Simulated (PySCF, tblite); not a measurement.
# C₅H₈BCl: geometry, infrared bands and NMR shifts

Wanted: the infrared bands and NMR shifts of C₅H₈BCl (`C=CB/C=C(/C)Cl`), by calculation.

Programs: tblite 0.8.0 and PySCF 2.14.0, with density-fitted response routines of our own. Each step states its level of theory. These are calculated values for one molecule in the gas phase, unless marked as measured. Atoms count from 0, in the outputs and in this text.

### Step 1. The molecule as given

15 atoms, charge 0, multiplicity 1; geometry from: force field or distance geometry start.

Bonds of the start (Å): C0–C1 1.33, C1–B2 1.58, B2–C3 1.56, C3–C4 1.33, C4–C5 1.49, C4–Cl6 1.76, C0–H7 1.08, C0–H8 1.09, C1–H9 1.08, B2–H10 1.17, C3–H11 1.08, C5–H12 1.12, C5–H13 1.11, C5–H14 1.12.

### Step 2. Geometry optimisation with GFN2-xTB

What the job is given:

```
{"job": {"kind": "relax", "xc": "GFN2-xTB", "basis": "xTB"}, "charge": 0, "multiplicity": 1}
C     -2.678800     0.567400     0.254600
C     -2.311800    -0.337700    -0.644300
B     -0.853600    -0.939500    -0.683000
C      0.285000    -0.042700    -0.119200
C      1.534600    -0.288400    -0.494000
C      2.677200     0.518700     0.004400
Cl     1.908100    -1.567400    -1.649900
H     -2.038000     0.985700     1.019300
H     -3.711000     0.902900     0.192700
H     -3.037700    -0.698200    -1.361600
H     -0.674000    -1.988800    -1.174400
H      0.027700     0.726600     0.590700
H      3.326600    -0.174000     0.606300
H      3.231600     1.047600    -0.792400
H      2.309800     1.295700     0.723000
```

On the command line:

```console
$ OMP_NUM_THREADS=1 python probes_run.py task.json out
```

This one command runs all jobs of the session in turn.

**Question.** This job is followed by: GFN2-xTB harmonic vibrations, gas phase; GIAO PBE0/pcSseg-1 NMR shielding, non-relativistic, gas phase. What will the session give for the following? strongest single infrared mode (GFN2-xTB); zero-point energy (GFN2-xTB); 13C shifts against TMS (PBE0/pcSseg-1); 1H shifts against TMS (PBE0/pcSseg-1, means over atoms taken as alike); 11B shifts against BF3·OEt2 (PBE0/pcSseg-1); 35Cl shifts against HCl (PBE0/pcSseg-1).

The runs gave:

| quantity | value |
| --- | --- |
| strongest single infrared mode (GFN2-xTB) | 1623 cm⁻¹, 389 km/mol |
| zero-point energy (GFN2-xTB) | 71.2 kcal/mol |
| 13C shifts against TMS (PBE0/pcSseg-1) | 177.2, 153.5, 145.5, 137.0, 34.2 ppm |
| 1H shifts against TMS (PBE0/pcSseg-1, means over atoms taken as alike) | 7.44, 6.90, 6.90, 6.57, 6.54, 2.44 ppm |
| 11B shifts against BF3·OEt2 (PBE0/pcSseg-1) | 57.5 ppm |
| 35Cl shifts against HCl (PBE0/pcSseg-1) | 297 ppm |

What this shows: Over 101 steps the energy fell by 0.326 eV; of the close pairs, C4–Cl6 changed most, 1.764 to 1.729 Å. All 39 modes are real, so the xTB geometry is a minimum. The strongest single mode, at 1623 cm⁻¹, moves mainly C4 and C3. GFN2-xTB is a fitted tight-binding method: band positions and strengths are rough. Its intensities can rank the bands wrongly. At PBE0/pcSseg-1: Shielding is most anisotropic at Cl6 (span 514 ppm, paramagnetic term -495 ppm).

Wall-clock, with 15 atoms in the input: PBE0/pcSseg-1 NMR shielding in PySCF, 11 s, on one thread of AMD EPYC 9R45. The hosts were shared with other jobs, which can slow a run.
